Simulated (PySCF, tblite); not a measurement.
**C5H11GeP: geometry, infrared bands and NMR shifts**

What infrared bands and NMR shifts should C5H11GeP (`C#CCC[CH2][GeH2][PH2]`) show?

The runs use tblite 0.8.0 and PySCF 2.14.0, with density-fitted response routines of our own; the level of theory stands in each step. All values are computed, except where a source is named. Atoms count from 0, in the outputs and in this text.

### 1 The starting structure

18 atoms, charge 0, multiplicity 1; geometry from: force field or distance geometry start.

Bonds of the start (Å): C0–C1 1.21, C1–C2 1.46, C2–C3 1.48, C3–C4 1.54, C4–Ge5 1.96, Ge5–P6 2.26, C0–H7 1.09, C2–H8 1.11, C2–H9 1.13, C3–H10 1.12, C3–H11 1.12, C4–H12 1.10, C4–H13 1.13, Ge5–H14 1.56, Ge5–H15 1.58, P6–H16 1.44, P6–H17 1.46.

### 2 Geometry optimisation with GFN2-xTB

The job: settings as JSON, then the geometry in Å.

```
{"job": {"kind": "relax", "xc": "GFN2-xTB", "basis": "xTB"}, "charge": 0, "multiplicity": 1}
C     -2.830900     1.077300     1.131200
C     -2.342200     0.661300     0.106300
C     -1.730600     0.117900    -1.106400
C     -0.908800    -1.081700    -0.852300
C      0.248000    -0.816200     0.122700
Ge     1.443300     0.550400    -0.604600
P      3.598800    -0.141800    -0.672200
H     -3.279700     1.445700     2.049100
H     -1.164500     0.961900    -1.544800
H     -2.554900    -0.168500    -1.823700
H     -1.512800    -1.906000    -0.382600
H     -0.463800    -1.423800    -1.820300
H     -0.122400    -0.499400     1.105100
H      0.827700    -1.778600     0.246100
H      0.908000     0.870800    -2.029000
H      1.225400     1.819600     0.302800
H      4.173400    -0.466200     0.606300
H      4.477300     0.783500    -1.375000
```

Run with:

```
> OMP_NUM_THREADS=1 python probes_run.py task.json out
```

The driver reads the jobs from task.json and runs them one after another.

The log of the run:

```text
step      E/eV     max force
  0    -561.64874    2.264
  1    -561.94016    1.859
  2    -562.04758    5.539
  3    -562.29158    1.631
  4    -562.43059    1.548
  5    -562.55886    0.654
  6    -562.58207    0.394
  7    -562.61252    0.415
  8    -562.62034    0.403
  9    -562.64006    0.300
 10    -562.65159    0.272
 11    -562.66234    0.260
 12    -562.67088    0.280
 13    -562.67934    0.246
 14    -562.68550    0.219
 15    -562.69017    0.156
 16    -562.69292    0.101
 17    -562.69458    0.094
 18    -562.69588    0.102
 19    -562.69706    0.107
 20    -562.69830    0.097
 21    -562.69963    0.089
 22    -562.70087    0.098
 23    -562.70185    0.098
 24    -562.70253    0.068
 25    -562.70308    0.069
 26    -562.70367    0.078
 27    -562.70436    0.076
 28    -562.70509    0.087
 29    -562.70576    0.063
 30    -562.70629    0.050
 31    -562.70671    0.052
 32    -562.70706    0.056
 33    -562.70740    0.056
 34    -562.70776    0.047
 35    -562.70812    0.042
 36    -562.70847    0.055
 37    -562.70885    0.059
 38    -562.70926    0.054
 39    -562.70974    0.052
 40    -562.71025    0.050
 41    -562.71072    0.059
 42    -562.71116    0.059
 43    -562.71171    0.054
 44    -562.71249    0.067
 45    -562.71345    0.076
 46    -562.71432    0.072
 47    -562.71492    0.062
 48    -562.71539    0.054
 49    -562.71594    0.063
 50    -562.71662    0.071
 51    -562.71732    0.067
 52    -562.71792    0.060
 53    -562.71847    0.056
 54    -562.71903    0.072
 55    -562.71960    0.072
 56    -562.72012    0.052
 57    -562.72062    0.051
 58    -562.72123    0.065
 59    -562.72208    0.069
 60    -562.72307    0.072
 61    -562.72392    0.077
 62    -562.72451    0.069
 63    -562.72497    0.058
 64    -562.72541    0.062
 65    -562.72580    0.041
 66    -562.72611    0.046
 67    -562.72638    0.049
 68    -562.72670    0.042
 69    -562.72706    0.047
 70    -562.72737    0.038
 71    -562.72757    0.040
 72    -562.72773    0.035
 73    -562.72792    0.034
 74    -562.72811    0.035
 75    -562.72826    0.028
 76    -562.72838    0.026
 77    -562.72848    0.032
 78    -562.72862    0.038
 79    -562.72881    0.036
 80    -562.72902    0.032
 81    -562.72923    0.035
 82    -562.72944    0.036
 83    -562.72967    0.037
 84    -562.72996    0.041
 85    -562.73029    0.042
 86    -562.73064    0.040
 87    -562.73101    0.041
 88    -562.73141    0.046
 89    -562.73182    0.045
 90    -562.73219    0.039
 91    -562.73246    0.033
 92    -562.73262    0.028
 93    -562.73276    0.023
 94    -562.73294    0.026
 95    -562.73316    0.033
 96    -562.73338    0.033
 97    -562.73353    0.034
 98    -562.73364    0.032
 99    -562.73376    0.028
100    -562.73390    0.031
101    -562.73404    0.023
102    -562.73414    0.022
103    -562.73420    0.021
104    -562.73424    0.017
105    -562.73430    0.019
106    -562.73437    0.024
107    -562.73443    0.027
108    -562.73446    0.081
109    -562.73454    0.026
110    -562.73463    0.051
111    -562.73475    0.073
112    -562.73488    0.059
113    -562.73501    0.027
114    -562.73516    0.040
115    -562.73536    0.072
116    -562.73559    0.071
117    -562.73579    0.045
118    -562.73594    0.028
119    -562.73605    0.040
120    -562.73616    0.046
121    -562.73632    0.036
122    -562.73654    0.049
123    -562.73683    0.049
124    -562.73715    0.056
125    -562.73742    0.043
126    -562.73764    0.035
127    -562.73783    0.040
128    -562.73805    0.049
129    -562.73831    0.047
130    -562.73857    0.045
131    -562.73877    0.032
132    -562.73892    0.028
133    -562.73905    0.024
134    -562.73919    0.030
135    -562.73936    0.041
136    -562.73958    0.040
137    -562.73983    0.059
138    -562.74013    0.045
139    -562.74046    0.033
140    -562.74058    0.034
141    -562.74087    0.033
142    -562.74124    0.036
143    -562.74175    0.044
144    -562.74216    0.047
145    -562.74249    0.062
146    -562.74274    0.042
147    -562.74298    0.038
148    -562.74313    0.023
149    -562.74325    0.020
150    -562.74332    0.020
151    -562.74337    0.015
152    -562.74343    0.015
153    -562.74347    0.017
154    -562.74349    0.011
155    -562.74350    0.009
```

Step by step: (not every step is listed)

```tsv
step	energy from step 0 (eV)	largest force (eV/Å)
0	0.0000	2.2641
1	-0.2914	1.8590
2	-0.3988	5.5388
3	-0.6428	1.6306
4	-0.7819	1.5476
5	-0.9101	0.6541
6	-0.9333	0.3941
7	-0.9638	0.4152
8	-0.9716	0.4031
22	-1.0521	0.0985
36	-1.0597	0.0548
50	-1.0679	0.0711
64	-1.0767	0.0625
78	-1.0799	0.0380
92	-1.0839	0.0278
106	-1.0856	0.0242
120	-1.0874	0.0462
134	-1.0905	0.0305
148	-1.0944	0.0233
150	-1.0946	0.0197
151	-1.0946	0.0146
152	-1.0947	0.0150
153	-1.0947	0.0169
154	-1.0947	0.0108
155	-1.0948	0.0089
```

Close pairs (by a distance rule), those that changed most:

```tsv
bond	before (Å)	after (Å)	change (Å)
P6–H17	1.457	1.388	-0.069
Ge5–H15	1.575	1.519	-0.057
C2–C3	1.476	1.530	+0.054
P6–H16	1.439	1.388	-0.051
Ge5–P6	2.265	2.305	+0.040
Ge5–H14	1.555	1.517	-0.038
C0–H7	1.086	1.049	-0.037
C4–H13	1.130	1.093	-0.037
```

The next job starts from the end point, and lists it.

### 3 Harmonic vibrations with GFN2-xTB

The job: settings as JSON, then the geometry in Å.

```
{"job": {"kind": "ir", "xc": "GFN2-xTB", "basis": "xTB"}, "charge": 0, "multiplicity": 1}
C     -2.540035     0.997932     1.407789
C     -2.220995     0.657983     0.305702
C     -1.823034     0.218141    -1.014731
C     -1.017797    -1.082035    -0.958631
C      0.270206    -0.930278    -0.160110
Ge     1.576970     0.369960    -0.910854
P      3.706726    -0.192727    -0.233099
H     -2.829494     1.306908     2.367420
H     -1.214138     0.999470    -1.483139
H     -2.719727     0.071523    -1.624092
H     -1.632720    -1.865480    -0.505464
H     -0.779272    -1.389688    -1.980281
H      0.029186    -0.634840     0.863062
H      0.770909    -1.900188    -0.101133
H      1.512811     0.323073    -2.425534
H      1.193217     1.800871    -0.576562
H      3.467111     0.216371     1.071159
H      4.241317     1.039319    -0.582678
```

The log of the run:

```text
mode    cm-1     km/mol
  1      24.1      0.69
  2      35.6      0.68
  3      76.4      0.63
  4      89.5     11.16
  5     138.2      1.51
  6     154.2      0.51
  7     226.7      1.14
  8     303.4      0.62
  9     342.7     11.74
 10     365.1     23.32
 11     371.2     12.06
 12     483.1      4.65
 13     532.7     30.39
 14     573.5     54.62
 15     627.8    224.31
 16     640.2     52.02
 17     666.5     18.12
 18     706.7    108.82
 19     737.3    105.85
 20     757.2     45.43
 21     849.9    255.49
 22     875.7      8.50
 23     897.6      1.01
 24    1005.7      2.54
 25    1013.8     12.93
 26    1116.1      8.65
 27    1124.0      1.94
 28    1128.1      9.72
 29    1136.3      4.37
 30    1232.6      4.75
 31    1274.9      1.55
 32    1318.4      1.03
 33    1343.6      5.63
 34    1440.8      6.17
 35    1452.5      0.32
 36    1485.8      0.90
 37    1835.6    285.02
 38    1911.6    485.66
 39    2263.4    101.48
 40    2295.6     14.96
 41    2330.0    146.95
 42    2921.7     24.75
 43    2940.5     35.96
 44    2947.9     68.63
 45    2951.5     29.10
 46    2962.4     63.80
 47    2963.9     46.41
 48    3397.8      2.66
```

Which atoms move in the most intense modes:

```tsv
cm⁻¹	km/mol	atoms
628	224.3	H14 34 %, H15 23 %, H17 12 %
707	108.8	H17 76 %, H15 13 %
737	105.8	H16 56 %, H14 16 %
850	255.5	H14 51 %, H15 46 %
1836	285.0	H15 69 %, H14 30 %
1912	485.7	H14 69 %, H15 29 %
2263	101.5	H16 49 %, H17 48 %
2330	146.9	H17 49 %, H16 48 %
```

### 4 NMR shieldings: PBE0/pcSseg-1

Settings changed since step 3:

```diff
@@ -1,2 +1,2 @@
-{"job": {"kind": "ir", "xc": "GFN2-xTB", "basis": "xTB"}, "charge": 0, "multiplicity": 1}
+{"job": {"kind": "nmr", "xc": "PBE0", "basis": "pcSseg-1"}, "charge": 0, "multiplicity": 1}
 C     -2.540035     0.997932     1.407789
```

Method: GIAO PBE0/pcSseg-1 NMR shielding, non-relativistic, gas phase.

The log of the run:

```text
coarse grid: 66920 points
cycle   1  E = -2614.4598793164  dE = -7.572e-02  |g| = 9.225e-01  |ddm| = 3.960e+00
cycle   2  E = -2614.4393234694  dE =  2.056e-02  |g| = 9.316e-01  |ddm| = 1.186e+00
cycle   3  E = -2614.5394265353  dE = -1.001e-01  |g| = 1.043e-01  |ddm| = 6.842e-01
cycle   4  E = -2614.5412153501  dE = -1.789e-03  |g| = 3.300e-02  |ddm| = 1.219e-01
cycle   5  E = -2614.5415055552  dE = -2.902e-04  |g| = 6.428e-03  |ddm| = 3.754e-02
cycle   6  E = -2614.5415127900  dE = -7.235e-06  |g| = 3.504e-03  |ddm| = 8.737e-03
cycle   7  E = -2614.5415155936  dE = -2.804e-06  |g| = 1.304e-03  |ddm| = 3.394e-03
final grid: 140096 points
cycle   8  E = -2614.5414774016  dE =  1.219e-06  |g| = 2.640e-03  |ddm| = 3.584e-03
cycle   9  E = -2614.5414710715  dE =  6.330e-06  |g| = 5.704e-03  |ddm| = 5.483e-03
cycle  10  E = -2614.5414790952  dE = -8.024e-06  |g| = 2.664e-04  |ddm| = 3.770e-03
cycle  11  E = -2614.5414791130  dE = -1.776e-08  |g| = 2.265e-05  |ddm| = 2.811e-04
cycle  12  E = -2614.5414791131  dE = -8.686e-11  |g| = 3.871e-06  |ddm| = 3.247e-05
converged SCF energy = -2614.5414791131

GIAO shielding tensors (ppm)
atom      isotropic    diamagn.    paramagn.     s11        s22        s33       span
  0 C      110.591     257.942    -147.351     35.012     40.924    255.836    220.824
  1 C       98.911     264.967    -166.056     -2.104      4.915    293.921    296.025
  2 C      165.598     249.376     -83.778    154.047    167.905    174.842     20.795
  3 C      156.399     247.454     -91.055    149.672    157.076    162.449     12.778
  4 C      171.290     251.116     -79.826    152.567    170.569    190.735     38.168
  5 Ge    1491.888    2758.851   -1266.962   1416.027   1464.412   1595.226    179.198
  6 P      630.565     966.267    -335.701    565.766    611.915    714.016    148.250
  7 H       30.324      34.582      -4.258     24.721     25.190     41.061     16.340
  8 H       29.537      30.778      -1.241     25.254     29.743     33.614      8.361
  9 H       29.216      26.137       3.080     23.240     27.783     36.626     13.386
 10 H       29.712      30.220      -0.508     24.418     27.757     36.961     12.543
 11 H       30.092      31.159      -1.067     25.105     29.224     35.946     10.841
 12 H       29.820      33.286      -3.466     24.858     29.331     35.271     10.412
 13 H       30.598      31.799      -1.201     23.655     30.713     37.426     13.771
 14 H       27.888      30.690      -2.802     20.966     23.928     38.770     17.804
 15 H       26.945      31.308      -4.363     19.282     23.806     37.748     18.466
 16 H       30.639      29.626       1.013     24.504     28.497     38.917     14.413
 17 H       30.510      28.986       1.524     24.330     27.105     40.096     15.766
```

It took 44 s on 1 thread of Arm Neoverse V1, shared host; peak memory 0.86 GiB.

Shifts follow as δ = σ(reference) − σ, with reference shieldings (ppm) from runs at the same level and on the same kind of geometry: 1H TMS 31.72, 13C TMS 186.9, 31P H3PO4 318.4, 73Ge GeMe4 1331. The references are single molecules in the gas phase, so shifts against H2O, NH3, PH3, H3PO4 or CFCl3 are not on the usual liquid scales and can be off by tens of ppm. Atoms listed in one row are averaged.

```tsv
atoms	environment	σ (ppm)	δ (ppm)
C1	alkyne carbon	98.9	88.0
C0	terminal alkyne carbon	110.6	76.3
C3	sp3 CH2	156.4	30.5
C2	propargylic sp3 CH2	165.6	21.3
C4	sp3 CH2 bonded to Ge	171.3	15.6
H14, H15	hydrogen on a germanium bonded to C, P	27.42	4.30
H8, H9	hydrogen on a propargylic sp3 CH2	29.38	2.34
H10, H11	hydrogen on an sp3 CH2	29.90	1.82
H12, H13	hydrogen on an sp3 CH2 bonded to Ge	30.21	1.51
H7	hydrogen on a terminal alkyne carbon	30.32	1.39
H16, H17	hydrogen on a phosphorus bonded to Ge	30.57	1.14
Ge5	germanium bonded to C, P, 2 H	1492	-161
P6	phosphorus bonded to Ge, 2 H	630.6	-312.2
```

Charges from the same density, by scheme (e):

```tsv
atoms	Mulliken	IAO	Hirshfeld	ESP fit
C0	-0.37	-0.26	-0.13	-0.51
C1	0.15	-0.02	-0.03	0.07
C2	-0.18	-0.27	-0.05	-0.08
C3	-0.20	-0.23	-0.06	-0.17
C4	-0.48	-0.49	-0.15	-0.13
Ge5	0.09	0.44	0.28	0.30
P6	-0.07	-0.08	-0.02	-0.34
```

Mayer bond orders: C0–C1 2.57, C1–C2 1.06, C2–C3 1.05, C3–C4 1.04, C4–Ge5 0.94, Ge5–P6 1.05.

### 5 Results

| quantity | value |
| --- | --- |
| strongest single infrared mode (GFN2-xTB) | 1912 cm⁻¹, 486 km/mol |
| zero-point energy (GFN2-xTB) | 83.3 kcal/mol |
| 13C shifts against TMS (PBE0/pcSseg-1) | 88.0, 76.3, 30.5, 21.3, 15.6 ppm |
| 1H shifts against TMS (PBE0/pcSseg-1, means over atoms taken as alike) | 4.30, 2.34, 1.82, 1.51, 1.39, 1.14 ppm |
| 73Ge shifts against GeMe4 (PBE0/pcSseg-1) | -161 ppm |
| 31P shifts against H3PO4 (PBE0/pcSseg-1) | -312.2 ppm |

**Reading.** The optimisation took 155 steps and gained 1.095 eV; among the close pairs (by a distance rule), P6–H17 changed most, from 1.457 to 1.388 Å. No mode is imaginary among the 48: a minimum at this level. The strongest single mode, at 1912 cm⁻¹, moves mainly H14. GFN2-xTB is a fitted tight-binding method: band positions and strengths are rough. Its intensities can rank the bands wrongly. At PBE0/pcSseg-1: Shielding is most anisotropic at C1 (span 296 ppm, paramagnetic term -166 ppm). Spin-orbit coupling is left out, which matters for shieldings and couplings at and beside the heavy atoms.
